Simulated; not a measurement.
# SiC62 defect cell: relaxing the atoms and single point, part 2 of 3

Aim: for SiC62 defect cell, 4 runs in a chain (relaxing the atoms and single point).

DFT LDA, scalar-relativistic, plane waves, PAW. The steps go on from the part before.

## Step 4: Eu to eg, relaxed

It takes the final geometry of step 2.

Changes to input.yaml since step 3:

```diff
@@ -89 +89,4 @@
   xc: lda
+relax:
+  f_tol: 0.02
+  max_steps: 60
```

On the command line:

```console
dft run input.yaml --threads 8 --pin off --max-ram 16384MiB --backend cpu --events-out ev --progress --plain --runs-dir out
```

Output:

```text
Warning: RAYON_NUM_THREADS=8 ignored (pool sized by the plan → 8); use --threads N
scf.n_extra_bands = 8 over 127 filled bands (N_el = 253.0): the run solves 135 bands
Engine: dft, aarch64-unknown-linux-gnu
Pseudopotentials: kind: paw
Pseudopotential: Si, paw, valence charge 4, recommended cutoff 420 eV (normal), Si.paw
Pseudopotential: C, paw, valence charge 4, recommended cutoff 420 eV (normal), C.paw
Functional definition: SPW92
  exchange = slater_x
  correlation = pw_c
this run first makes a single point of its ground state, on which scf.occupations.excite names its bands
Crystal: 63 atoms, lattice volume = 363.994 Å³
Basis set: ecut = 420 eV, 7123 PW (Γ)
Bands: 135, of which v1, the nominal top of the filled ones, is band 127 counted from 1 (126 counted from 0)
Symmetry: 2 space group operations
Space group: Cm (ITA 8), of the structure as read, at distance tolerance 7.1e-5 Å
k-points: 1
Non-local potential: Si, projectors of the file, l = 0: 2, l = 1: 2, l = 2: 2
Non-local potential: C, projectors of the file, l = 0: 2, l = 1: 2, l = 2: 1
PAW form: soft (Blöchl's): semilocal exchange-correlation on the pseudo side does not see the compensation charge
PAW frozen core: Si, regenerated for the run's functional, and the local potential with it (the file was generated under x = pbe(κ = 0.804, μ = 0.2195149727645171), c = pbe(β = 0.06672455060314922))
PAW frozen core: C, regenerated for the run's functional, and the local potential with it (the file was generated under x = pbe(κ = 0.804, μ = 0.2195149727645171), c = pbe(β = 0.06672455060314922))
PAW one-centre angular grid: Si, 110 points (default); XC on 64 Gauss nodes
PAW one-centre angular grid: C, 110 points (default); XC on 64 Gauss nodes
Initial density: superposition of atomic densities (chi_scale 0.1, normalization cell, long waves kept (reshape's long-wave potential 0.15 eV rms))
Starting moments: Σ|m| = 1 μB on 6 of 63 sites
Initial wavefunctions: pseudopotential atomic-orbital guess
Functional: x = slater, c = lda
SCF 1 converged in 12 iterations: F = -15649.456778 eV  dr2 = 1.18e-9
a single point of the input's cell can leave the moments in the input for a lower state (scf.lower_state_search): this run first made a single point of its cell. This run's own SCFs start from the density of the state that the single point found, with the moments in the input. The single point stayed on the moments in the input.
Excitation: hole v7 to v6 ↓ at k 0, (0, 0, 0); particle v2 to v1 ↓ at k 0, (0, 0, 0); 1.000000e0 electrons a cell; the bands as a deck names them, k counted from 0 among the points solved; in brackets its point in fractional reciprocal coordinates
[... 1 line left out ...]
Stability of the state it starts from, as read at its close in the collinear treatment: not read, because a typed table of occupations, an excitation or a number of conduction electrons sets the filling, and not the rule of lowest levels first (fill_not_aufbau); its run was given moments
Starting moments: Σ|m| = 1 μB on 6 of 63 sites; this step starts from the density that it was given
[... 3 lines left out ...]
spin=Collinear: Resta preconditioning applied to the charge; magnetization (m = ρ↑ − ρ↓) channel mixes plain (no charge-response kernel on spin).
[... 11 lines left out ...]
Converged-ψ floor refinement (derivative, response, wavefunction or occupation consumer): ⟨swp⟩=1.5  Hψ=542  notcnv=0
ΔSCF: at this SCF's close the hole keeps 99.8 % and the particle 99.8 % of the orbitals on which they began (under a hybrid, those that its exchange loop followed or took by index when one last left its place); the product of the two is 99.6 %.
SCF 2 converged in 10 iterations: F = -15647.145602 eV  dr2 = 1.07e-9
relax step   1: F+E_penalty+E_count = -15647.14560152 eV  Δ(F+E_penalty+E_count) = +0.000e0 eV  max|allowed force component| = 4.156e-1 eV/Å  Δτ_max = 0.0000 Å  (10 SCF iters, accepted)
[... 16 lines left out ...]
relax step   2: F+E_penalty+E_count = -15647.21076586 eV  Δ(F+E_penalty+E_count) = -6.516e-2 eV  max|allowed force component| = 1.710e-1 eV/Å  Δτ_max = 0.0084 Å  (6 SCF iters, dr2 threshold 1.08e-5 eV, accepted)
[... 31 lines left out ...]
relax step   4: F+E_penalty+E_count = -15647.22527669 eV  Δ(F+E_penalty+E_count) = -1.759e-8 eV  max|allowed force component| = 1.734e-2 eV/Å  Δτ_max = 0.0000 Å  (4 SCF iters, accepted)
the relaxation's final electronic state is not compared with the one that a single-point calculation of its input finds at the relaxed geometry: the input specifies the state by its occupations (`scf.occupations`)
SCF converged after 4 iterations
Stability not checked: this state was not tested for a lower state beside it, because a typed table of occupations, an excitation or a number of conduction electrons sets the filling, and not the rule of lowest levels first (fill_not_aufbau; see scf.lower_state_search)
Magnetization: 1.0000 μB (127.0000 up, 126.0000 down)
Absolute magnetization: 1.0218 μB (∫|ρ↑−ρ↓|, with the PAW one-centre terms)
Spin contamination: 0.0001 ħ² per cell (⟨S²⟩ above its minimum at these occupations)
Per-site moments (μB) at R_I (Å): [(0.004694477481339672, 0.8132668884247584), (0.019834632420585738, 0.6257938473489796), (0.019834632420585745, 0.6257938473489796), (0.019833855562437254, 0.6257938525674503), (0.019835765288328106, 0.6257938289524861), (0.019835765288328085, 0.6257938289524861), (0.01983653477441625, 0.6257938482754185), (0.008131781489683874, 0.6247623374067535), (0.008131637743501036, 0.6247623426233494), (0.008131781489683885, 0.6247623374067535), (0.008131637743501, 0.6247623426233494), (0.008131743267699401, 0.6247623337008295), (0.008131743267699379, 0.6247623337008295), (0.00813223959024727, 0.6247623835061298), (0.008132099235548296, 0.6247623568990286), (0.008132239590247255, 0.6247623835061298), (0.00813209923554829, 0.6247623568990286), (0.008132136063037807, 0.6247623714446824), (0.008132136063037797, 0.6247623714446824), (0.01728094769106465, 0.6291228543304949), (0.017280947691064585, 0.6291228543304949), (0.017280929255719803, 0.6291228495846659), (0.009798378849037868, 0.6397913826867669), (0.009798378849037875, 0.6397913826867669), (0.009798303995234348, 0.6397913788263075), (0.017280611140848837, 0.6291228543304949), (0.017280611140848872, 0.6291228543304949), (0.017280634772421852, 0.6291228495846659), (0.009798381018961378, 0.6397913763015016), (0.009798381018961373, 0.6397913763015016), (0.009798453124622575, 0.6397913679968003), (0.014038335980800952, 0.6378838232543256), (0.014038335980800898, 0.6378838232543256), (0.014038170705488016, 0.637883806133321), (0.014038453850242844, 0.6378839036629476), (0.014038453850242879, 0.6378839036629476), (0.014038616212053451, 0.6378839067489843), (0.0039109456916150975, 0.6247623714446824), (0.003910983423801525, 0.6247623568990286), (0.003910945691615043, 0.6247623714446824), (0.003910983423801481, 0.6247623568990286), (0.003910991654635422, 0.6247623835061298), (0.003910991654635399, 0.6247623835061298), (0.003910823784606419, 0.6247623374067535), (0.003910857653381611, 0.6247623337008295), (0.003910823784606452, 0.6247623374067535), (0.003910857653381634, 0.6247623337008295), (0.003910815266209409, 0.6247623426233494), (0.00391081526620939, 0.6247623426233494), (0.0035006077583709517, 0.6293580466504788), (0.003500492301634971, 0.6293580288130889), (0.003500492301634918, 0.6293580288130889), (0.008571055752935427, 0.63445656525858), (0.00857105575293536, 0.63445656525858), (0.008571040678253622, 0.634456581350406), (0.0035005278361106484, 0.629358062174498), (0.003500642329177174, 0.6293580470159527), (0.0035006423291772115, 0.6293580470159527), (0.008570903112890563, 0.6344565535233109), (0.008570903112890577, 0.6344565535233109), (0.008570915347949229, 0.6344565786994132), (0.007370801292927605, 0.6344565535233109), (0.007370681630527698, 0.63445656525858)]
Free energy (F): -15647.225277 eV
Harris-Foulkes:  -15647.225277 eV  (|F-HF|=9.46e-11)
Internal energy: -15647.225277 eV  (E = F + TS)
E sigma→0 (E₀):  -15647.225277 eV
Fermi energy:    14.305338 eV
--- Per-component energies (eV) ---
  E_band       = 1071.608269
  E_kinetic    = 5818.373944
  E_local      = -4065.610652  (includes V_loc(G=0)·N_el)
  E_nonlocal   = 1748.092019
  E_hartree    = 921.553062
  E_xc         = -3066.612462
  E_vxc        = -3796.997203  (∫ρ·V_xc dr)
  E_paw        = -6179.877433  (= ΣΔE_a)
  E_vpaw       = -475.356718  (= ΣTr[D̂ρ^β])
  E_aug_tail   = 0.000657  (compensation charges beyond the density's cutoff)
  E_ewald      = -10827.124356
  E_core_change = 3.979946  (= ΣΔE_core)
  E_smearing   = -0.000000  (= −TS)
  E_closure    = -0.000000  (closes the sum)
  E_deformation_potential = -21.526004  (in the stress; not in F)
  Σ components = -15647.225277   (vs F -15647.225277, Δ=0.00e0)
--- Forces (eV/Å), atoms counted from 1 ---
  atom   1  Si     0.00002964     0.00002964     0.00001153
  atom   2  C     -0.01097844     0.00203290     0.00203282
  atom   3  C      0.00203290    -0.01097844     0.00203282
  atom   4  C      0.00202581     0.00202581    -0.01098401
  atom   5  C      0.01098231    -0.00203802    -0.00203772
  atom   6  C     -0.00203802     0.01098231    -0.00203772
  atom   7  C     -0.00204383    -0.00204383     0.01097768
  atom   8  C     -0.00341237     0.01275153     0.00109114
  atom   9  C     -0.00341652     0.00108714     0.01275667
  atom  10  C      0.01275153    -0.00341237     0.00109114
  atom  11  C      0.00108714    -0.00341652     0.01275667
  atom  12  C      0.01275127     0.00108736    -0.00341079
  atom  13  C      0.00108736     0.01275127    -0.00341079
  atom  14  C      0.00340827    -0.00109244    -0.01274954
  atom  15  C      0.00341321    -0.01275506    -0.00108672
  atom  16  C     -0.00109244     0.00340827    -0.01274954
  atom  17  C     -0.01275506     0.00341321    -0.00108672
  atom  18  C     -0.00109176    -0.01275577     0.00341429
  atom  19  C     -0.01275577    -0.00109176     0.00341429
  atom  20  C      0.01660880     0.00529252     0.00528789
  atom  21  C      0.00529252     0.01660880     0.00528789
  atom  22  C      0.00529218     0.00529218     0.01660639
  atom  23  C     -0.01393747    -0.01032020    -0.01031758
  atom  24  C     -0.01032020    -0.01393747    -0.01031758
  atom  25  C     -0.01031930    -0.01031930    -0.01394063
  atom  26  C     -0.01660572    -0.00528979    -0.00529312
  atom  27  C     -0.00528979    -0.01660572    -0.00529312
  atom  28  C     -0.00528974    -0.00528974    -0.01660897
  atom  29  C      0.01394135     0.01031683     0.01031891
  atom  30  C      0.01031683     0.01394135     0.01031891
  atom  31  C      0.01031671     0.01031671     0.01393666
  atom  32  C     -0.00456974    -0.00806685    -0.00806462
  atom  33  C     -0.00806685    -0.00456974    -0.00806462
  atom  34  C     -0.00806623    -0.00806623    -0.00457094
  atom  35  C      0.00457296     0.00806547     0.00806633
  atom  36  C      0.00806547     0.00457296     0.00806633
  atom  37  C      0.00806374     0.00806374     0.00457143
  atom  38  C      0.00673952    -0.00547355    -0.00017312
  atom  39  C      0.00674273    -0.00016861    -0.00547447
  atom  40  C     -0.00547355     0.00673952    -0.00017312
  atom  41  C     -0.00016861     0.00674273    -0.00547447
  atom  42  C     -0.00547100    -0.00017113     0.00673677
  atom  43  C     -0.00017113    -0.00547100     0.00673677
  atom  44  C     -0.00673926     0.00017048     0.00547277
  atom  45  C     -0.00674263     0.00547471     0.00016868
  atom  46  C      0.00017048    -0.00673926     0.00547277
  atom  47  C      0.00547471    -0.00674263     0.00016868
  atom  48  C      0.00017129     0.00547590    -0.00674429
  atom  49  C      0.00547590     0.00017129    -0.00674429
  atom  50  C     -0.01734177    -0.01734177    -0.00204262
  atom  51  C     -0.01734348    -0.00204535    -0.01734181
  atom  52  C     -0.00204535    -0.01734348    -0.01734181
  atom  53  C      0.00463813     0.00299007     0.00299010
  atom  54  C      0.00299007     0.00463813     0.00299010
  atom  55  C      0.00298922     0.00298922     0.00463962
  atom  56  C      0.01734499     0.01734499     0.00204461
  atom  57  C      0.01734353     0.00204090     0.01734322
  atom  58  C      0.00204090     0.01734353     0.01734322
  atom  59  C     -0.00463688    -0.00298953    -0.00298871
  atom  60  C     -0.00298953    -0.00463688    -0.00298871
  atom  61  C     -0.00298850    -0.00298850    -0.00463449
  atom  62  C     -0.00020915    -0.00020915    -0.00020852
  atom  63  C      0.00020892     0.00020892     0.00020809
  max |Σ_I F_I| component: 2.80e-7 eV/Å
--- Band table (eV) ---
[... 2 lines left out ...]
--- Relaxed structure (4 steps of the walk, 4 accepted, 0 SCFs on fresh bases) ---
  F+E_penalty+E_count = -15647.22527669 eV   max|allowed force component| = 1.734e-2 eV/Å
  atoms:
    - { symbol: Si, position: [0.5625000635913274, 0.5625000635913274, 0.562500056411429] }
    - { symbol: C, position: [0.48427777871387057, 0.7497540560231322, 0.7497540510327215] }
    - { symbol: C, position: [0.7497540560231322, 0.48427777871387057, 0.7497540510327215] }
    - { symbol: C, position: [0.7497540577075161, 0.7497540577075161, 0.4842777843568188] }
    - { symbol: C, position: [0.6407222441312488, 0.37524594120111343, 0.3752459388116304] }
    - { symbol: C, position: [0.37524594120111343, 0.6407222441312488, 0.3752459388116304] }
    - { symbol: C, position: [0.3752459396610917, 0.3752459396610917, 0.6407222456241141] }
    - { symbol: C, position: [0.4978477712710557, 0.24630906193856913, 0.7568685570216267] }
    - { symbol: C, position: [0.49784776808993414, 0.7568685517332827, 0.24630906399238442] }
    - { symbol: C, position: [0.24630906193856913, 0.4978477712710557, 0.7568685570216267] }
    - { symbol: C, position: [0.7568685517332827, 0.49784776808993414, 0.24630906399238442] }
    - { symbol: C, position: [0.24630906383467174, 0.7568685543068152, 0.49784776678552617] }
    - { symbol: C, position: [0.7568685543068152, 0.24630906383467174, 0.49784776678552617] }
    - { symbol: C, position: [0.6271522554042149, 0.36813143984278146, 0.8786909332387728] }
    - { symbol: C, position: [0.6271522471278538, 0.8786909294264573, 0.36813144142950005] }
    - { symbol: C, position: [0.36813143984278146, 0.6271522554042149, 0.8786909332387728] }
    - { symbol: C, position: [0.8786909294264573, 0.6271522471278538, 0.36813144142950005] }
    - { symbol: C, position: [0.3681314398591236, 0.8786909368166721, 0.6271522492090963] }
    - { symbol: C, position: [0.8786909368166721, 0.3681314398591236, 0.6271522492090963] }
    - { symbol: C, position: [0.0011670496296702646, 0.5006730577528434, 0.5006730595507894] }
    - { symbol: C, position: [0.5006730577528434, 0.0011670496296702646, 0.5006730595507894] }
    - { symbol: C, position: [0.5006730611636652, 0.5006730611636652, 0.0011670459810054195] }
    - { symbol: C, position: [0.5048442007666165, 0.25432887560116646, 0.25432887294709683] }
    - { symbol: C, position: [0.25432887560116646, 0.5048442007666165, 0.25432887294709683] }
    - { symbol: C, position: [0.25432887088020734, 0.25432887088020734, 0.5048441943429554] }
    - { symbol: C, position: [0.12383293718362745, 0.6243269564792686, 0.6243269519103366] }
    - { symbol: C, position: [0.6243269564792686, 0.12383293718362745, 0.6243269519103366] }
    - { symbol: C, position: [0.6243269539649102, 0.6243269539649102, 0.12383293625666465] }
    - { symbol: C, position: [0.6201557927867695, 0.870671103795393, 0.8706711004546532] }
    - { symbol: C, position: [0.870671103795393, 0.6201557927867695, 0.8706711004546532] }
    - { symbol: C, position: [0.8706711064384145, 0.8706711064384145, 0.620155791316372] }
    - { symbol: C, position: [-0.0036532283184255465, 0.7481300388640453, 0.7481300331033269] }
    - { symbol: C, position: [0.7481300388640453, -0.0036532283184255465, 0.7481300331033269] }
    - { symbol: C, position: [0.7481300298529517, 0.7481300298529517, -0.003653230830521721] }
    - { symbol: C, position: [0.12865321149762382, 0.37686995031091536, 0.3768699519122895] }
    - { symbol: C, position: [0.37686995031091536, 0.12865321149762382, 0.3768699519122895] }
    - { symbol: C, position: [0.37686995618976576, 0.37686995618976576, 0.12865321461337004] }
    - { symbol: C, position: [0.001906197740667307, 0.24721430949860976, 0.7504171579597316] }
    - { symbol: C, position: [0.0019061882739016902, 0.7504171489754861, 0.24721431057988424] }
    - { symbol: C, position: [0.24721430949860976, 0.001906197740667307, 0.7504171579597316] }
    - { symbol: C, position: [0.7504171489754861, 0.0019061882739016902, 0.24721431057988424] }
    - { symbol: C, position: [0.24721430462061247, 0.7504171623823572, 0.0019061982152617934] }
    - { symbol: C, position: [0.7504171623823572, 0.24721430462061247, 0.0019061982152617934] }
    - { symbol: C, position: [0.12309381060991156, 0.3745828692457447, 0.8777856837414534] }
    - { symbol: C, position: [0.12309380922597299, 0.8777856744165646, 0.3745828637201049] }
    - { symbol: C, position: [0.3745828692457447, 0.12309381060991156, 0.8777856837414534] }
    - { symbol: C, position: [0.8777856744165646, 0.12309380922597299, 0.3745828637201049] }
    - { symbol: C, position: [0.3745828648174428, 0.877785678902959, 0.12309381130361755] }
    - { symbol: C, position: [0.877785678902959, 0.3745828648174428, 0.12309381130361755] }
    - { symbol: C, position: [-0.000362212122246581, -0.000362212122246581, 0.4993718306312046] }
    - { symbol: C, position: [-0.0003622111941732515, 0.4993718332007734, -0.0003622108525709045] }
    - { symbol: C, position: [0.4993718332007734, -0.0003622111941732515, -0.0003622108525709045] }
    - { symbol: C, position: [0.003320943853859818, 0.251011501913412, 0.2510115034785916] }
    - { symbol: C, position: [0.251011501913412, 0.003320943853859818, 0.2510115034785916] }
    - { symbol: C, position: [0.2510115068263607, 0.2510115068263607, 0.003320949447850396] }
    - { symbol: C, position: [0.12536220601631418, 0.12536220601631418, 0.6256281593459444] }
    - { symbol: C, position: [0.12536220446547636, 0.6256281628467785, 0.12536221135735498] }
    - { symbol: C, position: [0.6256281628467785, 0.12536220446547636, 0.12536221135735498] }
    - { symbol: C, position: [0.12167904480896237, 0.8739884955817008, 0.8739884914143844] }
    - { symbol: C, position: [0.8739884955817008, 0.12167904480896237, 0.8739884914143844] }
    - { symbol: C, position: [0.8739884853599392, 0.8739884853599392, 0.12167904093199863] }
    - { symbol: C, position: [-0.0006148848762169931, -0.0006148848762169931, -0.0006148859846118057] }
    - { symbol: C, position: [0.12561487938866797, 0.12561487938866797, 0.1256148827202775] }
--- Löwdin populations: 63 sites ---
  site symbol       q [e]    m [muB]
     0     Si      3.0261    -0.0065
     1      C      4.2684     0.0429
     2      C      4.2684     0.0429
     3      C      4.2684     0.0429
     4      C      4.2684     0.0429
     5      C      4.2684     0.0429
     6      C      4.2684     0.0429
     7      C      3.9839     0.0129
     8      C      3.9839     0.0129
     9      C      3.9839     0.0129
    10      C      3.9839     0.0129
    11      C      3.9839     0.0129
    12      C      3.9839     0.0129
    13      C      3.9839     0.0129
    14      C      3.9839     0.0129
    15      C      3.9839     0.0129
    16      C      3.9839     0.0129
    17      C      3.9839     0.0129
    18      C      3.9839     0.0129
    19      C      3.9849     0.0274
    20      C      3.9849     0.0274
    21      C      3.9849     0.0274
    22      C      3.9856     0.0147
    23      C      3.9856     0.0147
    24      C      3.9856     0.0147
    25      C      3.9849     0.0274
    26      C      3.9849     0.0274
    27      C      3.9849     0.0274
    28      C      3.9856     0.0147
    29      C      3.9856     0.0147
    30      C      3.9856     0.0147
    31      C      3.9855     0.0210
    32      C      3.9855     0.0210
    33      C      3.9855     0.0210
    34      C      3.9855     0.0210
    35      C      3.9855     0.0210
    36      C      3.9855     0.0210
    37      C      3.9972     0.0059
    38      C      3.9972     0.0059
    39      C      3.9972     0.0059
    40      C      3.9972     0.0059
    41      C      3.9972     0.0059
    42      C      3.9972     0.0059
    43      C      3.9972     0.0059
    44      C      3.9972     0.0059
    45      C      3.9972     0.0059
    46      C      3.9972     0.0059
    47      C      3.9972     0.0059
    48      C      3.9972     0.0059
    49      C      4.0005     0.0054
    50      C      4.0005     0.0054
    51      C      4.0005     0.0054
    52      C      3.9953     0.0133
    53      C      3.9953     0.0133
    54      C      3.9953     0.0133
    55      C      4.0005     0.0054
    56      C      4.0005     0.0054
    57      C      4.0005     0.0054
    58      C      3.9953     0.0133
    59      C      3.9953     0.0133
    60      C      3.9953     0.0133
    61      C      3.9918     0.0109
    62      C      3.9918     0.0109
  spilling = 0.003539 (of n_electrons = 253.000000)
```

Run time: 17 s. Hardware: 8 threads of Arm Neoverse N1, shared host; peak memory 0.67 GiB.

Step by step:

| step | E - E(step 1) (eV/cell) | largest force component (eV/Å) |
| --- | --- | --- |
| 1 | 0.0000 | 0.4156 |
| 2 | -0.0652 | 0.1710 |
| 3 | -0.0797 | 0.0174 |
| 4 | -0.0797 | 0.0173 |

Step 1 is the start.

(Part 2 of 3 ends here.)
